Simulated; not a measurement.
# LiBH4: from a guess to a relaxed structure, part 3 of 4

Aim: relax a trial structure of LiBH4 and see where it ends, then test the end with a random kick.

DFT PBE, scalar-relativistic, plane waves, PAW. Earlier steps stand in the parts before.

## (6) Kicked and relaxed without symmetry

Atoms are moved at random (σ = 0.1 Å a coordinate) and the cell is strained at random (σ = 1.5 % a component).

The input, input.yaml:

```yaml
crystal:
  lattice:
    - [-2.1298497268, 2.1629504865, 2.8596709267]
    - [2.1447550775, -2.1753543417, 2.8798645539]
    - [4.1222890672, 4.1859890911, 0.0018497157]
  atoms:
    - { symbol: Li, position: [0.0139161774, 0.025037995, -0.0300365245] }
    - { symbol: Li, position: [0.4739963824, 0.534060572, 0.4794696804] }
    - { symbol: B, position: [0.9532192859, 0.4355081877, 0.2745840455] }
    - { symbol: B, position: [0.5098761965, 0.9995248079, 0.7395002613] }
    - { symbol: H, position: [0.8742398976, 0.4056354652, 0.0830925304] }
    - { symbol: H, position: [0.3443884909, 0.9063603387, 0.5832771403] }
    - { symbol: H, position: [0.9316864426, 0.7788091787, 0.3152499171] }
    - { symbol: H, position: [0.4325337064, 0.2946872469, 0.8049660996] }
    - { symbol: H, position: [0.2902156278, 0.4428376913, 0.243965461] }
    - { symbol: H, position: [0.8275757, 0.9452616671, 0.701392056] }
    - { symbol: H, position: [0.9222975968, 0.3653636233, 0.4163458436] }
    - { symbol: H, position: [0.4260544956, 0.8669132262, 0.8881934893] }
basis:
  ecutwfc: 420
kpoints:
  mp_grid: { grid: [4, 4, 2] }
hamiltonian:
  xc: pbe
scf:
  occupations: { method: gaussian, width: 0.1 }
  lower_state_search: "off"
output:
  forces: true
  stress: true
  eigenvalues: true
relax:
  adjacent_minimum: "off"
  f_tol: 0.025
  max_steps: 60
  cell: { stress_tol: 0.25 }
```

Run with:

```sh
> dft run input.yaml --threads 1 --pin off --max-ram 2560MiB --backend cpu --events-out ev --progress --plain --runs-dir out
```

What it wrote:

```text
Warning: RAYON_NUM_THREADS=1 ignored (pool sized by the plan → 1); use --threads N
Engine: dft, aarch64-unknown-linux-gnu
Pseudopotentials: kind: paw
Pseudopotential: Li, paw, valence charge 3, recommended cutoff 420 eV (normal), Li.paw
Pseudopotential: B, paw, valence charge 3, recommended cutoff 420 eV (normal), B.paw
Pseudopotential: H, paw, valence charge 1, recommended cutoff 420 eV (normal), H.paw
Functional definition: PBE
  parameter kappa = 0.804
  parameter beta = 0.06672455060314922
  exchange = pbe_x(kappa = kappa, mu = beta*pi^2/3)
  correlation = pbe_c(beta = beta)
Crystal: 12 atoms, lattice volume = 102.671 Å³
Basis set: ecut = 420 eV, 1973 PW (Γ), exchange–correlation on 60×60×80 points (8 copies of the dense FFT grid, shifted against one another)
Bands: 22, of which v1, the nominal top of the filled ones, is band 10 counted from 1 (9 counted from 0)
Symmetry: 1 space group operations
Space group: P1 (ITA 1), of the structure as read, at distance tolerance 4.7e-5 Å
k-points: 20 of 32 (time reversal used)
Non-local potential: Li, projectors of the file, l = 0: 3, l = 1: 2, l = 2: 1
Non-local potential: B, projectors of the file, l = 0: 2, l = 1: 2, l = 2: 1
Non-local potential: H, projectors of the file, l = 0: 2, l = 1: 1
PAW form: soft (Blöchl's): semilocal exchange-correlation on the pseudo side does not see the compensation charge
PAW one-centre angular grid: Li, 110 points (default); XC on 64 Gauss nodes
PAW one-centre angular grid: B, 110 points (default); XC on 64 Gauss nodes
PAW one-centre angular grid: H, 110 points (default); XC on 64 Gauss nodes
Initial density: superposition of atomic densities (neutral atoms: chi_scale 0, normalization atom), corrected by the library's trained network
Initial wavefunctions: pseudopotential atomic-orbital guess
Functional: x = pbe(κ = 0.804, μ = 0.2195149727645171), c = pbe(β = 0.06672455060314922)
SCF iter   1: F=—  HF=-848.141499 eV  |F-HF|=—  |Δ(HF+E_count)|=         —  Δρ=3.00e-3  dr2=1.63e-2  ethr=1.77e-3  ⟨swp⟩=5.9  Hψ=2450  notcnv=0  defer=8
preconditioner: auto → none  [insulator: Δε(μ)=4.597 eV  Ē_g=12.448 eV  σ=0.100 eV  W_gap=1.00  n_scr=16 (ndim 8)  ℏωp=14.7 eV  f_vac=0.021  D(μ)=0.00/eV (n_scr^D=0)  ε∞_Penn≈2.4]
SCF iter   2: F=—  HF=-848.137246 eV  |F-HF|=—  |Δ(HF+E_count)|=   4.25e-3  Δρ=1.37e-3  dr2=1.76e-3  ethr=8.13e-5  ⟨swp⟩=1.7  Hψ=697  notcnv=0  defer=21
SCF iter   3: F=—  HF=-848.137659 eV  |F-HF|=—  |Δ(HF+E_count)|=   4.12e-4  Δρ=5.18e-4  dr2=2.27e-4  ethr=8.82e-6  ⟨swp⟩=2.3  Hψ=484  notcnv=0  defer=21
SCF iter   4: F=—  HF=-848.137955 eV  |F-HF|=—  |Δ(HF+E_count)|=   2.97e-4  Δρ=1.07e-4  dr2=7.43e-6  ethr=1.14e-6  ⟨swp⟩=2.0  Hψ=498  notcnv=0  defer=21
SCF iter   5: F=—  HF=-848.137975 eV  |F-HF|=—  |Δ(HF+E_count)|=   1.92e-5  Δρ=1.86e-5  dr2=3.53e-7  ethr=3.71e-8  ⟨swp⟩=2.0  Hψ=500  notcnv=0  defer=21
SCF iter   6: F=-848.137975 eV  HF=-848.137975 eV  |F-HF|=2.67e-8  |Δ(HF+E_count)|=   3.73e-7  Δρ=5.19e-6  dr2=2.96e-8  ethr=5.00e-10  ⟨swp⟩=9.1  Hψ=2218  notcnv=0
SCF 1 converged in 6 iterations: F = -848.137975 eV  dr2 = 2.96e-8
relax step   1: F+E_penalty+E_count = -848.13797494 eV  Δ(F+E_penalty+E_count) = +0.000e0 eV  max|allowed force component| = 1.192e1 eV/Å  Δτ_max = 0.0000 Å  P = +5.811 GPa  Ω = 102.671 Å³  (6 SCF iters, dr2 threshold 1.00e-7 eV, accepted)
Crystal: 12 atoms, lattice volume = 103.002 Å³
Basis set: ecut = 420 eV, 1989 PW (Γ), exchange–correlation on 60×60×80 points (8 copies of the dense FFT grid, shifted against one another)
Initial density: handed on by an earlier stage of this run
Initial wavefunctions: those handed on with the density
SCF iter   1: F=—  HF=-851.448364 eV  |F-HF|=—  |Δ(HF+E_count)|=         —  Δρ=3.09e-2  dr2=6.35e-1  ethr=3.10e-3  ⟨swp⟩=6.3  Hψ=2227  notcnv=0  defer=4
preconditioner: auto → none  [insulator: Δε(μ)=5.192 eV  Ē_g=12.562 eV  σ=0.100 eV  W_gap=1.00  n_scr=16 (ndim 8)  ℏωp=14.6 eV  f_vac=0.021  D(μ)=0.00/eV (n_scr^D=0)  ε∞_Penn≈2.4]
SCF iter   2: F=—  HF=-851.273957 eV  |F-HF|=—  |Δ(HF+E_count)|=   1.74e-1  Δρ=1.17e-2  dr2=6.18e-2  ethr=3.10e-3  ⟨swp⟩=2.0  Hψ=747  notcnv=0  defer=98
SCF iter   3: F=—  HF=-851.272170 eV  |F-HF|=—  |Δ(HF+E_count)|=   1.79e-3  Δρ=3.14e-3  dr2=4.93e-3  ethr=3.09e-4  ⟨swp⟩=2.1  Hψ=497  notcnv=0  defer=99
SCF iter   4: F=—  HF=-851.272345 eV  |F-HF|=—  |Δ(HF+E_count)|=   1.75e-4  Δρ=6.81e-4  dr2=2.37e-4  ethr=2.46e-5  ⟨swp⟩=2.3  Hψ=456  notcnv=0  defer=99
SCF iter   5: F=—  HF=-851.272425 eV  |F-HF|=—  |Δ(HF+E_count)|=   7.92e-5  Δρ=1.13e-4  dr2=7.38e-6  ethr=1.18e-6  ⟨swp⟩=2.0  Hψ=597  notcnv=0  defer=99
SCF iter   6: F=—  HF=-851.272428 eV  |F-HF|=—  |Δ(HF+E_count)|=   3.00e-6  Δρ=3.03e-5  dr2=1.34e-6  ethr=6.00e-9  ⟨swp⟩=9.3  Hψ=2466  notcnv=0
SCF iter   7: F=-851.272427 eV  HF=-851.272427 eV  |F-HF|=1.09e-8  |Δ(HF+E_count)|=   2.23e-7  Δρ=7.28e-6  dr2=4.29e-8  ethr=6.00e-9  ⟨swp⟩=5.0  Hψ=1652  notcnv=0
SCF 2 converged in 7 iterations: F = -851.272427 eV  dr2 = 4.29e-8
relax step   2: F+E_penalty+E_count = -851.27242735 eV  Δ(F+E_penalty+E_count) = -3.134e0 eV  max|allowed force component| = 4.420e0 eV/Å  Δτ_max = 0.1991 Å  P = +1.165 GPa  Ω = 103.002 Å³  energy of the carried Pulay correction = -4.494e-4 eV  (7 SCF iters, dr2 threshold 1.20e-6 eV, accepted)
Crystal: 12 atoms, lattice volume = 111.829 Å³
Basis set: ecut = 420 eV, 2181 PW (Γ), exchange–correlation on 60×60×80 points (8 copies of the dense FFT grid, shifted against one another)
iter 1 solved again at ethr=1.26e-3 eV; its pass at ethr=3.10e-3 eV (dr2=2.51e-1 eV) is discarded
SCF iter   1: F=—  HF=-851.796844 eV  |F-HF|=—  |Δ(HF+E_count)|=         —  Δρ=1.88e-2  dr2=2.52e-1  ethr=1.26e-3  ⟨swp⟩=1.4  Hψ=2742  notcnv=0
preconditioner: auto → none  [insulator: Δε(μ)=5.798 eV  Ē_g=12.251 eV  σ=0.100 eV  W_gap=1.00  n_scr=16 (ndim 8)  ℏωp=14.0 eV  f_vac=0.058  D(μ)=0.00/eV (n_scr^D=0)  ε∞_Penn≈2.3]
SCF iter   2: F=—  HF=-851.746827 eV  |F-HF|=—  |Δ(HF+E_count)|=   5.00e-2  Δρ=8.15e-3  dr2=3.55e-2  ethr=1.26e-3  ⟨swp⟩=2.0  Hψ=684  notcnv=0
SCF iter   3: F=—  HF=-851.748309 eV  |F-HF|=—  |Δ(HF+E_count)|=   1.48e-3  Δρ=1.66e-3  dr2=2.17e-3  ethr=1.78e-4  ⟨swp⟩=2.5  Hψ=616  notcnv=0
SCF iter   4: F=—  HF=-851.748423 eV  |F-HF|=—  |Δ(HF+E_count)|=   1.13e-4  Δρ=3.81e-4  dr2=8.84e-5  ethr=1.08e-5  ⟨swp⟩=2.3  Hψ=573  notcnv=0
SCF iter   5: F=—  HF=-851.748494 eV  |F-HF|=—  |Δ(HF+E_count)|=   7.10e-5  Δρ=7.33e-5  dr2=4.90e-6  ethr=4.42e-7  ⟨swp⟩=2.8  Hψ=617  notcnv=0
SCF iter   6: F=-851.748497 eV  HF=-851.748497 eV  |F-HF|=2.13e-7  |Δ(HF+E_count)|=   3.44e-6  Δρ=1.68e-5  dr2=5.02e-7  ethr=6.00e-9  ⟨swp⟩=6.6  Hψ=2130  notcnv=0
SCF 3 converged in 6 iterations: F = -851.748497 eV  dr2 = 5.02e-7
relax step   3: F+E_penalty+E_count = -851.74849704 eV  Δ(F+E_penalty+E_count) = -4.761e-1 eV  max|allowed force component| = 2.100e0 eV/Å  Δτ_max = 0.1745 Å  P = -0.490 GPa  Ω = 111.829 Å³  energy of the carried Pulay correction = -1.191e-2 eV  (6 SCF iters, dr2 threshold 1.20e-6 eV, accepted)
[... from here on, the SCF cycles and remarks between the steps are left out ...]
relax step   4: F+E_penalty+E_count = -851.94383637 eV  Δ(F+E_penalty+E_count) = -1.953e-1 eV  max|allowed force component| = 1.595e-1 eV/Å  Δτ_max = 0.2000 Å  P = -0.213 GPa  Ω = 105.495 Å³  energy of the carried Pulay correction = -3.786e-3 eV  (6 SCF iters, dr2 threshold 1.20e-6 eV, accepted)
relax step   5: F+E_penalty+E_count = -851.97653223 eV  Δ(F+E_penalty+E_count) = -3.270e-2 eV  max|allowed force component| = 1.498e-1 eV/Å  Δτ_max = 0.1841 Å  P = -0.214 GPa  Ω = 104.323 Å³  energy of the carried Pulay correction = -2.226e-3 eV  (6 SCF iters, dr2 threshold 1.20e-6 eV, accepted)
relax step   6: F+E_penalty+E_count = -851.96639201 eV  Δ(F+E_penalty+E_count) = +1.014e-2 eV  max|allowed force component| = 4.262e-1 eV/Å  Δτ_max = 0.1970 Å  P = -1.008 GPa  Ω = 104.357 Å³  energy of the carried Pulay correction = -2.272e-3 eV  (6 SCF iters, dr2 threshold 1.20e-6 eV, rejected (line search))
relax step   7: F+E_penalty+E_count = -851.99012774 eV  Δ(F+E_penalty+E_count) = -1.360e-2 eV  max|allowed force component| = 9.334e-2 eV/Å  Δτ_max = 0.0985 Å  P = -0.185 GPa  Ω = 104.611 Å³  energy of the carried Pulay correction = -2.611e-3 eV  (8 SCF iters, accepted)
relax step   8: F+E_penalty+E_count = -851.99877026 eV  Δ(F+E_penalty+E_count) = -8.643e-3 eV  max|allowed force component| = 1.990e-1 eV/Å  Δτ_max = 0.0963 Å  P = -0.440 GPa  Ω = 105.439 Å³  energy of the carried Pulay correction = -3.711e-3 eV  (6 SCF iters, dr2 threshold 6.11e-7 eV, accepted)
relax step   9: F+E_penalty+E_count = -852.00986152 eV  Δ(F+E_penalty+E_count) = -1.109e-2 eV  max|allowed force component| = 1.390e-1 eV/Å  Δτ_max = 0.1460 Å  P = -0.475 GPa  Ω = 105.363 Å³  energy of the carried Pulay correction = -3.610e-3 eV  (6 SCF iters, dr2 threshold 1.20e-6 eV, accepted)
relax step  10: F+E_penalty+E_count = -852.01508401 eV  Δ(F+E_penalty+E_count) = -5.222e-3 eV  max|allowed force component| = 1.072e-1 eV/Å  Δτ_max = 0.0283 Å  P = -0.272 GPa  Ω = 104.731 Å³  energy of the carried Pulay correction = -2.772e-3 eV  (5 SCF iters, dr2 threshold 1.20e-6 eV, accepted)
relax step  11: F+E_penalty+E_count = -852.02266512 eV  Δ(F+E_penalty+E_count) = -7.581e-3 eV  max|allowed force component| = 9.859e-3 eV/Å  Δτ_max = 0.0734 Å  P = +0.007 GPa  Ω = 104.639 Å³  energy of the carried Pulay correction = -2.648e-3 eV  (5 SCF iters, dr2 threshold 8.06e-7 eV, accepted)
relax step  12: F+E_penalty+E_count = -852.02193126 eV  Δ(F+E_penalty+E_count) = +7.339e-4 eV  max|allowed force component| = 1.193e-1 eV/Å  Δτ_max = 0.0662 Å  P = -0.235 GPa  Ω = 104.572 Å³  energy of the carried Pulay correction = -2.560e-3 eV  (7 SCF iters, rejected (line search))
relax step  13: F+E_penalty+E_count = -852.02333292 eV  Δ(F+E_penalty+E_count) = -6.678e-4 eV  max|allowed force component| = 4.234e-2 eV/Å  Δτ_max = 0.0328 Å  P = +0.067 GPa  Ω = 104.836 Å³  energy of the carried Pulay correction = -2.911e-3 eV  (7 SCF iters, accepted)
relax step  14: F+E_penalty+E_count = -852.02370654 eV  Δ(F+E_penalty+E_count) = -3.736e-4 eV  max|allowed force component| = 1.975e-2 eV/Å  Δτ_max = 0.0439 Å  P = -0.051 GPa  Ω = 104.853 Å³  energy of the carried Pulay correction = -2.934e-3 eV  (6 SCF iters, dr2 threshold 1.12e-7 eV, accepted)
Initial wavefunctions: pseudopotential atomic-orbital guess (no wavefunctions were taken with the density)
iter 1 solved again at ethr=7.01e-8 eV; its pass at ethr=3.10e-3 eV (dr2=1.40e-5 eV) is discarded
SCF iter   1: F=—  HF=-852.025094 eV  |F-HF|=—  |Δ(HF+E_count)|=         —  Δρ=2.98e-4  dr2=4.55e-6  ethr=7.01e-8  ⟨swp⟩=2.0  Hψ=3415  notcnv=0
preconditioner: auto → none  [insulator: Δε(μ)=6.165 eV  Ē_g=12.620 eV  σ=0.100 eV  W_gap=1.00  n_scr=14 (ndim 8)  ℏωp=14.5 eV  f_vac=0.025  D(μ)=0.00/eV (n_scr^D=0)  ε∞_Penn≈2.3]
SCF iter   2: F=—  HF=-852.027129 eV  |F-HF|=—  |Δ(HF+E_count)|=   2.04e-3  Δρ=1.50e-4  dr2=1.14e-6  ethr=2.28e-8  ⟨swp⟩=2.0  Hψ=640  notcnv=0
SCF iter   3: F=—  HF=-852.027823 eV  |F-HF|=—  |Δ(HF+E_count)|=   6.94e-4  Δρ=1.49e-5  dr2=1.89e-7  ethr=5.72e-9  ⟨swp⟩=2.0  Hψ=600  notcnv=0
SCF iter   4: F=-852.027827 eV  HF=-852.027827 eV  |F-HF|=4.91e-8  |Δ(HF+E_count)|=   3.44e-6  Δρ=2.27e-6  dr2=1.30e-9  ethr=1.50e-11  ⟨swp⟩=3.9  Hψ=1721  notcnv=0
SCF 15 converged in 4 iterations: F = -852.027827 eV  dr2 = 1.30e-9
relax step  15: F+E_penalty+E_count = -852.02782667 eV  Δ(F+E_penalty+E_count) = -4.120e-3 eV  max|allowed force component| = 1.884e-2 eV/Å  Δτ_max = 0.0000 Å  P = -0.047 GPa  Ω = 104.853 Å³  stress off target by 8.71e-2 GPa  SCF on the basis re-selected at this cell (its energy is not comparable with the rows above)  (4 SCF iters)
basis re-selected at this cell: Δ(F+E_penalty+E_count) = -4.120e-3 eV, ΔP = +0.004 GPa vs the last step (what re-selecting the basis moved, of the pressure what is left beyond the Pulay correction that the steps carried, after the strain that the cell walked since its last selection, with what the two solves' SCF thresholds leave and, on support functions, any second-order correction that the steps lacked; it is no measure of the basis error at this ecutwfc). This SCF's stress stands 8.71e-2 GPa from its target on what of the cell is left free (relax.cell.stress_tol is 2.50e-1 GPa) and its largest allowed force component is 1.88e-2 eV/Å (relax.f_tol is 2.50e-2 eV/Å): within both
SCF converged after 4 iterations
Free energy (F): -852.027827 eV
Harris-Foulkes:  -852.027827 eV  (|F-HF|=4.91e-8)
Internal energy: -852.027827 eV  (E = F + TS)
E sigma→0 (E₀):  -852.027827 eV
Fermi energy:    0.525538 eV
--- Per-component energies (eV) ---
  E_band       = -259.591720
  E_kinetic    = 254.444991
  E_local      = -586.507516  (includes V_loc(G=0)·N_el)
  E_nonlocal   = -30.648464
  E_hartree    = 169.054194
  E_xc         = -159.127808
  E_vxc        = -198.318674  (∫ρ·V_xc dr)
  E_paw        = -203.965460  (= ΣΔE_a)
  E_vpaw       = -36.659934  (= ΣTr[D̂ρ^β])
  E_aug_tail   = -0.010451  (compensation charges beyond the density's cutoff)
  E_ewald      = -295.267313
  E_smearing   = -0.000000  (= −TS)
  E_closure    = -0.000000  (closes the sum)
  Σ components = -852.027827   (vs F -852.027827, Δ=0.00e0)
--- Forces (eV/Å), atoms counted from 1 ---
  atom   1  Li    -0.00519689    -0.00639607    -0.00290051
  atom   2  Li     0.00924577     0.00741150     0.00076349
  atom   3  B     -0.01166711     0.00509602     0.00616700
  atom   4  B      0.00119489    -0.01883899     0.00489443
  atom   5  H      0.01233250     0.01104267    -0.00167944
  atom   6  H     -0.00327242     0.00627587     0.00434368
  atom   7  H     -0.00137904     0.00584831    -0.00271814
  atom   8  H     -0.00556978     0.00268710    -0.00478040
  atom   9  H      0.00555245    -0.00894069    -0.01239747
  atom  10  H     -0.00674003    -0.00054123     0.00245875
  atom  11  H      0.00588030    -0.00485234     0.01068480
  atom  12  H     -0.00037990     0.00120887    -0.00483507
  max |Σ_I F_I| component: 1.12e-6 eV/Å
--- Stress (GPa, compression-positive) ---
       -0.078428       0.004675      -0.025334
        0.004674      -0.052081      -0.004780
       -0.025334      -0.004779      -0.010354
  P = ⅓ Tr σ = -0.0470 GPa (-0.470 kbar)
--- Band table (eV; the first three rows and the last of 20) ---
  k-point 0: bands = ["-45.7734", "-45.7042", "-9.3663", "-8.2498", "-4.1857", "-3.4482", "-3.3397", "-3.0146", "-2.7287", "-2.5563", "3.8298", "4.5911", "4.8263", "5.6567", "6.7246", "7.2666", "8.0036", "9.6548", "9.6662", "10.3280", "10.6991", "10.7309"]
  k-point 1: bands = ["-45.7734", "-45.7042", "-9.0069", "-8.7468", "-3.5645", "-3.5415", "-3.2831", "-3.0510", "-2.9380", "-2.8679", "4.3935", "4.9709", "5.5129", "5.5733", "6.1514", "6.9584", "7.8297", "8.4600", "8.8669", "9.5782", "11.0461", "11.2320"]
  k-point 2: bands = ["-45.7733", "-45.7041", "-9.1210", "-8.2574", "-4.2908", "-3.8154", "-3.3555", "-3.2067", "-2.9523", "-2.6590", "4.2611", "5.0450", "5.6105", "6.1341", "6.7152", "7.2604", "8.0233", "8.7749", "8.9382", "9.4291", "9.9637", "11.5599"]
  k-point 19: bands = ["-45.7731", "-45.7040", "-8.2268", "-8.2174", "-4.5702", "-4.0599", "-4.0035", "-3.8760", "-3.4477", "-3.4028", "4.8025", "4.9553", "7.1099", "7.1596", "7.6701", "7.6999", "7.9563", "8.7398", "9.8995", "10.1236", "11.4593", "11.5276"]
--- Relaxed structure (14 steps of the walk, 12 accepted, 1 SCFs on fresh bases) ---
  F+E_penalty+E_count = -852.02782667 eV   max|allowed force component| = 1.884e-2 eV/Å   (the final SCF, on the basis selected at the relaxed cell)
  cell:  # Å, volume = 104.8533 Å³
    - [-2.08210681896827, 2.205262286490585, 2.979800633622447]
    - [2.0851598018440765, -2.2115820545498686, 2.9874785928770646]
    - [3.9756707674052483, 4.219287985179722, -0.0016995734280656975]
  atoms:
    - { symbol: Li, position: [-0.023962510108132128, -0.02382308487630041, 0.0008196552996773463] }
    - { symbol: Li, position: [0.5547308664742807, 0.5530120479290527, 0.499792772422684] }
    - { symbol: B, position: [1.0041164477698379, 0.49221697316614926, 0.2253074631395711] }
    - { symbol: B, position: [0.4904669855564521, 1.002364093799757, 0.7746608722493503] }
    - { symbol: H, position: [0.9727928507591019, 0.47448551074815204, 0.0155648712875449] }
    - { symbol: H, position: [0.27680886034106533, 0.8474271936051078, 0.6877979054352817] }
    - { symbol: H, position: [0.9064555802858695, 0.7459829847354084, 0.30341046621510165] }
    - { symbol: H, position: [0.4582322005821368, 0.2789743099034647, 0.737652261272994] }
    - { symbol: H, position: [0.2833915120827063, 0.46776719558768, 0.2590455435714426] }
    - { symbol: H, position: [0.7459114984441423, 0.9089515216328388, 0.6961858666417513] }
    - { symbol: H, position: [0.8554062255237236, 0.27702562769637673, 0.3150183263542818] }
    - { symbol: H, position: [0.4756494821888172, 0.9756156260723123, 0.9847439961103194] }
```

Wall time 66 s (1 thread of Arm Neoverse V1, shared host); peak memory 0.33 GiB.

Relaxation path:

| step | energy from step 1 (eV/cell) | largest force component (eV/Å) | pressure (GPa) | volume (Å³) |
| --- | --- | --- | --- | --- |
| 1 | 0.0000 | 11.9178 | 5.81 | 102.67 |
| 2 | -3.1345 | 4.4202 | 1.17 | 103.00 |
| 3 | -3.6105 | 2.1004 | -0.49 | 111.83 |
| 4 | -3.8059 | 0.1595 | -0.21 | 105.50 |
| 5 | -3.8386 | 0.1498 | -0.21 | 104.32 |
| 6 | -3.8284 | 0.4262 | -1.01 | 104.36 |
| 7 | -3.8522 | 0.0933 | -0.18 | 104.61 |
| 8 | -3.8608 | 0.1990 | -0.44 | 105.44 |
| 9 | -3.8719 | 0.1390 | -0.47 | 105.36 |
| 10 | -3.8771 | 0.1072 | -0.27 | 104.73 |
| 11 | -3.8847 | 0.0099 | 0.01 | 104.64 |
| 12 | -3.8840 | 0.1193 | -0.23 | 104.57 |
| 13 | -3.8854 | 0.0423 | 0.07 | 104.84 |
| 14 | -3.8857 | 0.0198 | -0.05 | 104.85 |
| 15 | -3.8899 | 0.0188 | -0.05 | 104.85 |

Step 1 is the start. Step 15 repeats the geometry before it on a plane-wave basis chosen anew for that cell, so its energy need not be comparable with the rows above. Steps 6, 12 were tried and not accepted.

|  | before | after | change |
| --- | --- | --- | --- |
| a (Å) | 4.170 | 4.252 | +2.0 % |
| b (Å) | 4.198 | 4.262 | +1.5 % |
| c (Å) | 5.875 | 5.797 | -1.3 % |
| α (°) | 90.60 | 92.43 | +2.0 % |
| β (°) | 89.35 | 87.62 | -1.9 % |
| γ (°) | 93.40 | 91.00 | -2.6 % |
| volume (Å³/atom) | 8.56 | 8.74 | +2.1 % |
| shortest distance (Å) | 0.892 | 1.218 | +36.6 % |
| space group (0.01 Å) | P1 | P1 | same |

Against the unmoved cell on the same mesh the energy changed by -7.3 meV/atom and the volume by +0.4 %. At a tolerance of 0.1 Å, which suits this loose relaxation, its space group is C2. The end is relaxed again on a finer mesh, to see whether the gain is real.

## (7) The kicked end on a coarse mesh


The input, input.yaml:

```yaml
crystal:
  lattice:
    - [4.2517716747, 0.0, 0.0]
    - [0.0744521015, 4.2612758431, 0.0]
    - [0.2403235975, 0.2413778412, 5.7872561156]
  atoms:
    - { symbol: Li, position: [0.0239625101, 0.9761769151, 0.9991803447] }
    - { symbol: Li, position: [0.4452691335, 0.5530120479, 0.5002072276] }
    - { symbol: B, position: [0.9958835522, 0.4922169732, 0.7746925369] }
    - { symbol: B, position: [0.5095330144, 0.0023640938, 0.2253391278] }
    - { symbol: H, position: [0.0272071492, 0.4744855107, 0.9844351287] }
    - { symbol: H, position: [0.7231911397, 0.8474271936, 0.3122020946] }
    - { symbol: H, position: [0.0935444197, 0.7459829847, 0.6965895338] }
    - { symbol: H, position: [0.5417677994, 0.2789743099, 0.2623477387] }
    - { symbol: H, position: [0.7166084879, 0.4677671956, 0.7409544564] }
    - { symbol: H, position: [0.2540885016, 0.9089515216, 0.3038141334] }
    - { symbol: H, position: [0.1445937745, 0.2770256277, 0.6849816736] }
    - { symbol: H, position: [0.5243505178, 0.9756156261, 0.0152560039] }
basis:
  ecutwfc: 420
kpoints:
  mp_grid: { grid: [4, 4, 4] }
hamiltonian:
  xc: pbe
scf:
  occupations: { method: gaussian, width: 0.1 }
  lower_state_search: "off"
output:
  forces: true
  stress: true
  eigenvalues: true
```

Run with:

```sh
> dft run input.yaml --threads 1 --pin off --max-ram 2560MiB --backend cpu --events-out ev --progress --plain --runs-dir out
```

What it wrote (excerpt; [...] marks lines left out):

```text
Warning: RAYON_NUM_THREADS=1 ignored (pool sized by the plan → 1); use --threads N
[...]
[... 5 set-up lines as earlier in the session ...]
[...]
Crystal: 12 atoms, lattice volume = 104.853 Å³
[...]
  atom   8  H     -0.00093052    -0.00728892     0.00236718
[...]
--- Stress (GPa, compression-positive) ---
       -0.028750      -0.029580      -0.005145
       -0.029580      -0.055752       0.025333
       -0.005143       0.025335      -0.051910
  P = ⅓ Tr σ = -0.0455 GPa (-0.455 kbar)
--- Band table (eV; the first three rows and the last of 36) ---
  k-point 0: bands = ["-45.7733", "-45.7043", "-9.3662", "-8.2497", "-4.1855", "-3.4480", "-3.3395", "-3.0144", "-2.7286", "-2.5561", "3.8301", "4.5913", "4.8265", "5.6568", "6.7247", "7.2667", "8.0038", "9.6549", "9.6664"]
[...]
```

Run time: 6 s. Hardware: 1 thread of Arm Neoverse V1, shared host; peak memory 0.33 GiB.

Read-out: pressure 0.0 GPa, largest force 0.02 eV/Å, gap on this mesh 6.16 eV. The relaxation goes to the converged mesh at once.

(Part 3 of 4 ends here.)
